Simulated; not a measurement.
# Ti3ZnN: one candidate of a structure search, part 3 of 3

The task: take a trial cell of Ti3ZnN to zero force and stress.

DFT PBE, scalar-relativistic, plane waves, PAW. Earlier steps stand in the parts before.

## Step 4: Final relaxation

The end of the coarse run is made exact in the group found at a tolerance of 0.06 Å and reduced to its primitive cell. The moments had died out, so spin is switched off.

input.yaml

```yaml
crystal:
  lattice:
    - [4.6486639222, 0.0, 0.0]
    - [-2.3243319611, 4.0258610502, 0.0]
    - [0.0, 0.0, 4.6415578941]
  atoms:
    - { symbol: Ti, position: [0.3333333333, 0.6666666667, 0.0] }
    - { symbol: Ti, position: [0.0, 0.0, 0.0] }
    - { symbol: Ti, position: [0.6666666667, 0.3333333333, 0.0] }
    - { symbol: Zn, position: [0.0, 0.0, 0.5] }
    - { symbol: "N", position: [0.3333333333, 0.6666666667, 0.5] }
basis:
  ecutwfc: 420
kpoints:
  mp_grid: { grid: [12, 12, 8] }
hamiltonian:
  xc: pbe
scf:
  occupations: { method: gaussian, width: 0.1 }
output:
  forces: true
  stress: true
  eigenvalues: true
  write_density: true
  write_potential: true
  elf: true
  volumetric_format: npy
relax:
  adjacent_minimum: "off"
  f_tol: 0.01
  max_steps: 80
  cell: { stress_tol: 0.05 }
```

Started as:

```console
$ dft run input.yaml --threads 1 --pin off --max-ram 2560MiB --backend cpu --events-out ev --progress --plain --runs-dir out
```

The program printed:

```text
Warning: RAYON_NUM_THREADS=1 ignored (pool sized by the plan → 1); use --threads N
Engine: dft, x86_64-unknown-linux-gnu
Pseudopotentials: kind: paw
Pseudopotential: Ti, paw, valence charge 12, recommended cutoff 420 eV (normal), Ti.paw
Pseudopotential: Zn, paw, valence charge 12, recommended cutoff 420 eV (normal), Zn.paw
Pseudopotential: N, paw, valence charge 5, recommended cutoff 420 eV (normal), N.paw
Functional definition: PBE
  parameter kappa = 0.804
  parameter beta = 0.06672455060314922
  exchange = pbe_x(kappa = kappa, mu = beta*pi^2/3)
  correlation = pbe_c(beta = beta)
Crystal: 5 atoms, lattice volume = 86.866 Å³
Basis set: ecut = 420 eV, 1677 PW (Γ), exchange–correlation on 64×64×64 points (8 copies of the dense FFT grid, shifted against one another)
Bands: 32, of which v1, the nominal top of the filled ones, is band 27 counted from 1 (26 counted from 0)
Symmetry: 12 space group operations
Space group: P-6m2 (ITA 187), of the structure as read, at distance tolerance 4.4e-5 Å
k-points: 95 of 1152 (time reversal used)
Non-local potential: Ti, projectors of the file, l = 0: 3, l = 1: 2, l = 2: 3, l = 3: 1
Non-local potential: Zn, projectors of the file, l = 0: 2, l = 1: 2, l = 2: 3, l = 3: 1
Non-local potential: N, projectors of the file, l = 0: 2, l = 1: 2, l = 2: 1
PAW form: soft (Blöchl's): semilocal exchange-correlation on the pseudo side does not see the compensation charge
PAW one-centre angular grid: Ti, 590 points (default); XC on 64 Gauss nodes
PAW one-centre angular grid: Zn, 590 points (default); XC on 64 Gauss nodes
PAW one-centre angular grid: N, 110 points (default); XC on 64 Gauss nodes
Initial density: superposition of atomic densities (neutral atoms: chi_scale 0, normalization atom), corrected by the library's trained network
Initial wavefunctions: pseudopotential atomic-orbital guess
Functional: x = pbe(κ = 0.804, μ = 0.2195149727645171), c = pbe(β = 0.06672455060314922)
SCF iter   1: F=—  HF=-11196.485846 eV  |F-HF|=—  |Δ(HF+E_count)|=         —  Δρ=1.51e-2  dr2=3.06e-1  ethr=1.77e-3  ⟨swp⟩=4.8  Hψ=12107  notcnv=0
preconditioner: auto → LDOS  [metal: Δε(μ)=0.009 eV  Ē_g=5.412 eV  σ=0.100 eV  W_gap=0.05  n_scr=20 (ndim 8)  ℏωp=21.5 eV  f_vac=0.023  D(μ)=6.06/eV (n_scr^D=70)  β→1.0]
SCF iter   2: F=—  HF=-11196.448728 eV  |F-HF|=—  |Δ(HF+E_count)|=   3.71e-2  Δρ=5.66e-3  dr2=2.87e-2  ethr=5.77e-4  ⟨swp⟩=2.0  Hψ=4208  notcnv=0  defer=18
SCF iter   3: F=—  HF=-11196.447971 eV  |F-HF|=—  |Δ(HF+E_count)|=   7.57e-4  Δρ=2.96e-3  dr2=8.06e-3  ethr=5.41e-5  ⟨swp⟩=2.0  Hψ=4539  notcnv=0  defer=18
SCF iter   4: F=—  HF=-11196.446827 eV  |F-HF|=—  |Δ(HF+E_count)|=   1.14e-3  Δρ=1.27e-3  dr2=7.82e-4  ethr=1.52e-5  ⟨swp⟩=2.0  Hψ=4282  notcnv=0  defer=18
SCF iter   5: F=—  HF=-11196.446479 eV  |F-HF|=—  |Δ(HF+E_count)|=   3.48e-4  Δρ=4.03e-4  dr2=1.54e-4  ethr=1.47e-6  ⟨swp⟩=2.0  Hψ=4414  notcnv=0  defer=9
SCF iter   6: F=—  HF=-11196.446483 eV  |F-HF|=—  |Δ(HF+E_count)|=   3.80e-6  Δρ=1.69e-4  dr2=2.61e-5  ethr=2.91e-7  ⟨swp⟩=2.0  Hψ=3243  notcnv=0  defer=9
SCF iter   7: F=—  HF=-11196.446588 eV  |F-HF|=—  |Δ(HF+E_count)|=   1.05e-4  Δρ=5.24e-5  dr2=2.86e-6  ethr=4.93e-8  ⟨swp⟩=2.1  Hψ=3802  notcnv=0  defer=9
SCF iter   8: F=—  HF=-11196.446588 eV  |F-HF|=—  |Δ(HF+E_count)|=   9.55e-8  Δρ=1.75e-5  dr2=1.77e-7  ethr=5.40e-9  ⟨swp⟩=2.0  Hψ=4264  notcnv=0  defer=9
SCF iter   9: F=-11196.446588 eV  HF=-11196.446588 eV  |F-HF|=2.02e-8  |Δ(HF+E_count)|=   2.62e-8  Δρ=5.74e-6  dr2=3.22e-8  ethr=1.89e-10  ⟨swp⟩=9.2  Hψ=19324  notcnv=0
SCF 1 converged in 9 iterations: F = -11196.446588 eV  dr2 = 3.22e-8
relax step   1: F+E_penalty+E_count = -11196.44658790 eV  Δ(F+E_penalty+E_count) = +0.000e0 eV  max|allowed force component| = 1.517e-16 eV/Å  Δτ_max = 0.0000 Å  P = +0.095 GPa  Ω = 86.866 Å³  (9 SCF iters, dr2 threshold 1.00e-7 eV, accepted)
Crystal: 5 atoms, lattice volume = 86.944 Å³
Initial density: handed on by an earlier stage of this run
Initial wavefunctions: those handed on with the density
iter 1 solved again at ethr=2.23e-7 eV; its pass at ethr=3.10e-3 eV (dr2=1.18e-4 eV) is discarded
SCF iter   1: F=—  HF=-11196.446485 eV  |F-HF|=—  |Δ(HF+E_count)|=         —  Δρ=2.51e-4  dr2=1.13e-4  ethr=2.23e-7  ⟨swp⟩=2.4  Hψ=15502  notcnv=0
preconditioner: auto → LDOS  [metal: Δε(μ)=0.003 eV  Ē_g=5.283 eV  σ=0.100 eV  W_gap=0.02  n_scr=20 (ndim 8)  ℏωp=21.4 eV  f_vac=0.025  D(μ)=6.39/eV (n_scr^D=70)  β→1.0]
SCF iter   2: F=—  HF=-11196.446572 eV  |F-HF|=—  |Δ(HF+E_count)|=   8.62e-5  Δρ=8.28e-5  dr2=6.86e-6  ethr=2.13e-7  ⟨swp⟩=2.0  Hψ=3502  notcnv=0
SCF iter   3: F=—  HF=-11196.446574 eV  |F-HF|=—  |Δ(HF+E_count)|=   2.49e-6  Δρ=1.18e-4  dr2=8.21e-6  ethr=1.29e-8  ⟨swp⟩=2.0  Hψ=4340  notcnv=0
SCF iter   4: F=—  HF=-11196.446571 eV  |F-HF|=—  |Δ(HF+E_count)|=   3.13e-6  Δρ=2.08e-5  dr2=4.33e-7  ethr=1.29e-8  ⟨swp⟩=2.0  Hψ=3905  notcnv=0
SCF iter   5: F=-11196.446571 eV  HF=-11196.446571 eV  |F-HF|=6.08e-8  |Δ(HF+E_count)|=   6.94e-8  Δρ=8.14e-6  dr2=5.61e-8  ethr=2.47e-10  ⟨swp⟩=8.9  Hψ=20593  notcnv=0
SCF 2 converged in 5 iterations: F = -11196.446571 eV  dr2 = 5.61e-8
  Residual-converged pass: ⟨swp⟩=1.0  Hψ=3422  notcnv=0  max |occ|·‖R‖ = 7.0e-9 eV (tolerance 1.0e-8 eV)  dr2=5.61e-8  dr2_onsite=1.83e-8  max |Δocc| = 1.4e-10
relax step   2: F+E_penalty+E_count = -11196.44657084 eV  Δ(F+E_penalty+E_count) = +1.706e-5 eV  max|allowed force component| = 2.859e-16 eV/Å  Δτ_max = 0.0000 Å  P = +0.019 GPa  Ω = 86.944 Å³  energy of the carried Pulay correction = -6.871e-5 eV  (5 SCF iters, dr2 threshold 1.31e-7 eV, accepted)
Crystal: 5 atoms, lattice volume = 86.962 Å³
iter 1 solved again at ethr=2.68e-8 eV; its pass at ethr=3.10e-3 eV (dr2=1.42e-5 eV) is discarded
SCF iter   1: F=—  HF=-11196.446466 eV  |F-HF|=—  |Δ(HF+E_count)|=         —  Δρ=1.09e-4  dr2=1.49e-5  ethr=2.68e-8  ⟨swp⟩=2.0  Hψ=15559  notcnv=0
preconditioner: auto → LDOS  [metal: Δε(μ)=0.002 eV  Ē_g=5.280 eV  σ=0.100 eV  W_gap=0.01  n_scr=20 (ndim 8)  ℏωp=21.4 eV  f_vac=0.025  D(μ)=6.39/eV (n_scr^D=70)  β→1.0]
SCF iter   2: F=—  HF=-11196.446563 eV  |F-HF|=—  |Δ(HF+E_count)|=   9.66e-5  Δρ=5.59e-5  dr2=2.43e-6  ethr=2.68e-8  ⟨swp⟩=2.0  Hψ=4537  notcnv=0
SCF iter   3: F=—  HF=-11196.446563 eV  |F-HF|=—  |Δ(HF+E_count)|=   1.76e-7  Δρ=2.90e-5  dr2=6.07e-7  ethr=4.59e-9  ⟨swp⟩=2.0  Hψ=4320  notcnv=0
SCF iter   4: F=—  HF=-11196.446562 eV  |F-HF|=—  |Δ(HF+E_count)|=   1.62e-7  Δρ=9.74e-6  dr2=1.19e-7  ethr=1.15e-9  ⟨swp⟩=2.0  Hψ=3529  notcnv=0
SCF iter   5: F=-11196.446562 eV  HF=-11196.446562 eV  |F-HF|=1.58e-10  |Δ(HF+E_count)|=   4.62e-9  Δρ=2.18e-6  dr2=2.22e-9  ethr=3.20e-11  ⟨swp⟩=6.0  Hψ=17776  notcnv=0
SCF 3 converged in 5 iterations: F = -11196.446562 eV  dr2 = 2.22e-9
relax step   3: F+E_penalty+E_count = -11196.44656240 eV  Δ(F+E_penalty+E_count) = +8.436e-6 eV  max|allowed force component| = 1.638e-16 eV/Å  Δτ_max = 0.0000 Å  P = -0.006 GPa  Ω = 86.962 Å³  energy of the carried Pulay correction = -8.671e-5 eV  (5 SCF iters, dr2 threshold 1.70e-8 eV, accepted)
Initial wavefunctions: pseudopotential atomic-orbital guess (no wavefunctions were taken with the density)
iter 1 solved again at ethr=2.91e-7 eV; its pass at ethr=3.10e-3 eV (dr2=1.54e-4 eV) is discarded
SCF iter   1: F=—  HF=-11196.446518 eV  |F-HF|=—  |Δ(HF+E_count)|=         —  Δρ=6.20e-5  dr2=7.65e-8  ethr=2.91e-7  ⟨swp⟩=3.1  Hψ=19535  notcnv=0
eigensolver tolerance schedule: the retry pair's looser diagonalisation over-reported the residual by 2017.96 of it (diagonalisation noise at 0.23 of the residual, at the tolerance the schedule requests for it); recorded, not acted on — ethr = c·dr2/N_el stays at c = 1.0e-1
preconditioner: auto → LDOS  [metal: Δε(μ)=0.002 eV  Ē_g=5.280 eV  σ=0.100 eV  W_gap=0.01  n_scr=20 (ndim 8)  ℏωp=21.4 eV  f_vac=0.024  D(μ)=6.39/eV (n_scr^D=70)  β→1.0]
SCF iter   2: F=—  HF=-11196.446654 eV  |F-HF|=—  |Δ(HF+E_count)|=   1.36e-4  Δρ=4.59e-6  dr2=9.21e-9  ethr=1.44e-10  ⟨swp⟩=2.9  Hψ=5860  notcnv=0
SCF iter   3: F=—  HF=-11196.446654 eV  |F-HF|=—  |Δ(HF+E_count)|=   8.11e-9  Δρ=1.65e-6  dr2=2.59e-9  ethr=1.74e-11  ⟨swp⟩=2.0  Hψ=4871  notcnv=0
SCF iter   4: F=—  HF=-11196.446654 eV  |F-HF|=—  |Δ(HF+E_count)|=  3.46e-10  Δρ=8.36e-7  dr2=3.78e-10  ethr=4.89e-12  ⟨swp⟩=2.0  Hψ=4294  notcnv=0
SCF iter   5: F=—  HF=-11196.446654 eV  |F-HF|=—  |Δ(HF+E_count)|=  6.55e-11  Δρ=4.76e-7  dr2=1.32e-10  ethr=1.00e-12  ⟨swp⟩=2.0  Hψ=4230  notcnv=0
SCF iter   6: F=-11196.446654 eV  HF=-11196.446654 eV  |F-HF|=2.91e-11  |Δ(HF+E_count)|=  2.91e-11  Δρ=1.91e-7  dr2=2.37e-11  ethr=1.00e-12  ⟨swp⟩=6.1  Hψ=13000  notcnv=0
SCF 4 converged in 6 iterations: F = -11196.446654 eV  dr2 = 2.37e-11
relax step   4: F+E_penalty+E_count = -11196.44665411 eV  Δ(F+E_penalty+E_count) = -9.171e-5 eV  max|allowed force component| = 1.388e-16 eV/Å  Δτ_max = 0.0000 Å  P = -0.005 GPa  Ω = 86.962 Å³  stress off target by 1.23e-2 GPa  SCF on the basis re-selected at this cell (its energy is not comparable with the rows above)  (6 SCF iters)
basis re-selected at this cell: Δ(F+E_penalty+E_count) = -9.171e-5 eV, ΔP = +0.001 GPa vs the last step (what re-selecting the basis moved, of the pressure what is left beyond the Pulay correction that the steps carried, after the strain that the cell walked since its last selection, with what the two solves' SCF thresholds leave and, on support functions, any second-order correction that the steps lacked; it is no measure of the basis error at this ecutwfc). This SCF's stress stands 1.23e-2 GPa from its target on what of the cell is left free (relax.cell.stress_tol is 5.00e-2 GPa) and its largest allowed force component is 1.39e-16 eV/Å (relax.f_tol is 1.00e-2 eV/Å): within both
SCF converged after 6 iterations
Free energy (F): -11196.446654 eV
Harris-Foulkes:  -11196.446654 eV  (|F-HF|=2.91e-11)
Internal energy: -11196.414703 eV  (E = F + TS)
E sigma→0 (E₀):  -11196.430679 eV
Entropy (-TS):   -0.031951 eV (-6.390 meV/atom)
Fermi energy:    9.933321 eV
--- Per-component energies (eV) ---
  E_band       = -533.063169
  E_kinetic    = 1074.206828
  E_local      = -5022.612779  (includes V_loc(G=0)·N_el)
  E_nonlocal   = 687.238755
  E_hartree    = 2072.372945
  E_xc         = -486.711197
  E_vxc        = -490.008816  (∫ρ·V_xc dr)
  E_paw        = -5096.252358  (= ΣΔE_a)
  E_vpaw       = -926.632962  (= ΣTr[D̂ρ^β])
  E_aug_tail   = 0.000070  (compensation charges beyond the density's cutoff)
  E_ewald      = -4424.656967
  E_smearing   = -0.031951  (= −TS)
  E_closure    = 0.000000  (closes the sum)
  Σ components = -11196.446654   (vs F -11196.446654, Δ=0.00e0)
--- Forces (eV/Å), atoms counted from 1 ---
  atom   1  Ti     0.00000000     0.00000000     0.00000000
  atom   2  Ti    -0.00000000     0.00000000     0.00000000
  atom   3  Ti     0.00000000    -0.00000000     0.00000000
  atom   4  Zn     0.00000000     0.00000000     0.00000000
  atom   5  N      0.00000000    -0.00000000     0.00000000
  max |Σ_I F_I| component: 5.96e-17 eV/Å
--- Stress (GPa, compression-positive) ---
       -0.012334      -0.000000       0.000000
       -0.000000      -0.012334       0.000000
        0.000000       0.000000       0.008225
  P = ⅓ Tr σ = -0.0055 GPa (-0.055 kbar)
--- Band table (eV; the first three rows and the last of 95) ---
  k-point 0: bands = ["-46.9110", "-46.5789", "-46.2995", "-23.3721", "-23.2811", "-23.2811", "-23.0550", "-23.0550", "-22.8403", "-22.6812", "-22.3804", "-22.3804", "-3.2364", "2.5218", "2.8866", "2.8866", "3.1721", "3.1721", "5.0613", "7.5065", "7.8657", "7.9353", "7.9353", "9.7045", "9.7045", "10.1914", "10.1914", "10.4298", "10.4298", "10.4967", "10.4967", "11.0262"]
  k-point 1: bands = ["-46.9110", "-46.5789", "-46.2994", "-23.3724", "-23.2811", "-23.2811", "-23.0550", "-23.0550", "-22.8414", "-22.6833", "-22.3804", "-22.3804", "-3.2010", "2.5772", "2.8977", "2.8977", "3.1717", "3.1717", "5.0895", "7.2576", "7.8821", "7.8821", "7.9235", "9.6895", "9.6895", "10.1412", "10.1412", "10.2492", "10.2492", "10.7631", "10.7631", "11.0287"]
  k-point 2: bands = ["-46.9109", "-46.5788", "-46.2991", "-23.3731", "-23.2810", "-23.2810", "-23.0550", "-23.0550", "-22.8441", "-22.6885", "-22.3804", "-22.3804", "-3.1130", "2.7136", "2.9249", "2.9249", "3.1707", "3.1707", "5.1213", "6.9434", "7.7618", "7.7618", "7.8823", "9.6467", "9.6467", "10.0615", "10.0615", "10.0989", "10.0989", "10.9068", "11.0046", "11.0046"]
  k-point 94: bands = ["-46.8782", "-46.5869", "-46.3261", "-23.3588", "-23.3290", "-23.2691", "-23.1329", "-22.8289", "-22.7311", "-22.6927", "-22.5272", "-22.4764", "-2.8840", "2.8950", "2.9279", "2.9471", "3.2341", "3.2976", "5.4880", "6.4257", "6.4286", "7.6926", "7.9964", "8.3170", "9.0053", "9.4869", "10.6589", "10.8613", "10.9198", "10.9843", "11.0761", "11.1343"]
--- Relaxed structure (3 steps of the walk, 3 accepted, 1 SCFs on fresh bases) ---
  F+E_penalty+E_count = -11196.44665411 eV   max|allowed force component| = 1.388e-16 eV/Å   (the final SCF, on the basis selected at the relaxed cell)
  cell:  # Å, volume = 86.9616 Å³
    - [4.649007329999309, 0.0, -8.812686234062767e-20]
    - [-2.3245036649996544, 4.026158450159466, 4.406343117031401e-20]
    - [-8.799215009502285e-20, 1.682052100647753e-34, 4.645970388165416]
  atoms:
    - { symbol: Ti, position: [0.33333333333333337, 0.6666666666666667, 2.411353662087456e-35] }
    - { symbol: Ti, position: [-1.4802973661453342e-17, -3.3306690739077814e-17, -4.149317940933871e-36] }
    - { symbol: Ti, position: [0.6666666666666667, 0.33333333333333337, 4.513898307157584e-36] }
    - { symbol: Zn, position: [-1.4802973661453342e-17, -3.3306690739077814e-17, 0.5] }
    - { symbol: N, position: [0.33333333333333337, 0.6666666666666667, 0.5] }
```

Run time: 1.9 min. Hardware: 1 thread of Intel Xeon Platinum 8259CL at 2.50GHz (Skylake/Cascade Lake), shared host; peak memory 0.54 GiB.

Step by step:

| step | energy from step 1 (eV/cell) | largest force component (eV/Å) | pressure (GPa) | volume (Å³) |
| --- | --- | --- | --- | --- |
| 1 | 0.0000 | 0.0000 | 0.10 | 86.87 |
| 2 | 0.0000 | 0.0000 | 0.02 | 86.94 |
| 3 | 0.0000 | 0.0000 | -0.01 | 86.96 |
| 4 | -0.0001 | 0.0000 | -0.01 | 86.96 |

Step 1 is the start. Step 4 repeats the geometry before it on a plane-wave basis chosen anew for that cell, so its energy need not be comparable with the rows above.

|  | before | after | change |
| --- | --- | --- | --- |
| a (Å) | 4.649 | 4.649 | 0.0 % |
| b (Å) | 4.649 | 4.649 | 0.0 % |
| c (Å) | 4.642 | 4.646 | +0.1 % |
| volume (Å³/atom) | 17.37 | 17.39 | +0.1 % |
| shortest distance (Å) | 2.321 | 2.323 | +0.1 % |
| space group (0.01 Å) | P-6m2 | P-6m2 | same |

The run keeps the 12 symmetry operations of the start, so it could not have lowered the symmetry.

Density in a lattice plane of the grid's cell (edges 4.65 and 4.65 Å, at 0.667 of the third edge), which holds Ti and N.

Ten even steps from '0' (0.08 e/Å³) to '9' (10.25 e/Å³):
```
000002689862000000000000
000001355531000000000000
000000112110000000000000
000000000000000000000000
000000000000000000000000
000000000000000000000000
000000011100000000000000
000000122210000000000000
000001233321000000000000
000001233321000000000000
000001233321000000000000
000000122210000000000000
000000011100000000000000
000000000000000000000000
000000000000000000000000
000000000000000000000000
000000112110000000000000
000001355531000000000000
000002689862000000000000
000013799973100000000000
```
Columns run along the first of these edges and rows up along the second, over one cell in 24 and 20 even steps from the bottom left corner. Atoms in the plane (fractional): Ti at (0.33, 0.00), N at (0.33, 0.50).

ELF in the same plane.

Ten even steps from ' ' (0.00) to '@' (0.89):
```
**++::::==****--::--****==::::++**++==--::--==++
++++::..::++**********++::..::++++++==------==++
++==::....::==++**++==::....::==++++==------==++
====::..    ....::....    ..::==================
==--::::....::::::::::....::::--================
--::::--==++**######**++==--::::--------==------
::::::==**%%@@@@@@@@@@%%**==::::::::----------::
..::--++##@@@@@@@@@@@@@@##++--::..::::::::::::::
....--**%%@@%%**==**%%@@%%**--......::::::::::..
....--**%%%%**::  ::**%%%%**--......::::::::::..
....--**%%@@%%**==**%%@@%%**--......::::::::::..
..::--++##@@@@@@@@@@@@@@##++--::..::::::::::::::
::::::==**%%@@@@@@@@@@%%**==::::::::----------::
--::::--==++**######**++==--::::--------==------
==--::::....::::::::::....::::--================
====::..    ....::....    ..::==================
++==::....::==++**++==::....::==++++==------==++
++++::..::++**********++::..::++++++==------==++
**++::::==****--::--****==::::++**++==--::--==++
**++--::++##++      ++##++::--++**++==--::--==++
```
Columns run along the first of these edges and rows up along the second, over one cell in 24 and 20 even steps from the bottom left corner. Atoms in the plane (fractional): Ti at (0.33, 0.00), N at (0.33, 0.50).

Both are smooth fields of the valence electrons: close to the nuclei they are not physical.

Maxima of ELF outside the ion cores: 0.89 in the shell around N, 0.6 Å from N; 0.55 between the atoms, 1.5 Å from Ti.

## Step 5: What came out

This closing draws on all 3 parts. Changes of volume or cell count from the first structure of part 1.

| quantity | value |
| --- | --- |
| symmetry at the end (tolerance 0.05 Å) | space group P-6m2 (No. 187) |
| conventional cell | a = 4.649 Å, b = 4.649 Å, c = 4.646 Å, α = 90.00°, β = 90.00°, γ = 120.00° |
| volume | 17.39 Å³/atom |
| energy over the elements (uncorrected; H, N, O, F and Cl as molecules) | +1.12 eV/atom |
| gap on the mesh | none (metal) |

In words: The space group P-6m2 (No. 187) is kept, and the volume per atom grows by 33.8 % from the first guess. The formation energy is positive, so the separate elements lie lower. No finished test with a distortion of lower symmetry is shown, so the end may be a saddle point. A spin-polarised run here lost its starting moments, which speaks against magnetism, though one start doesn't rule it out. Other magnetic orders were not searched.
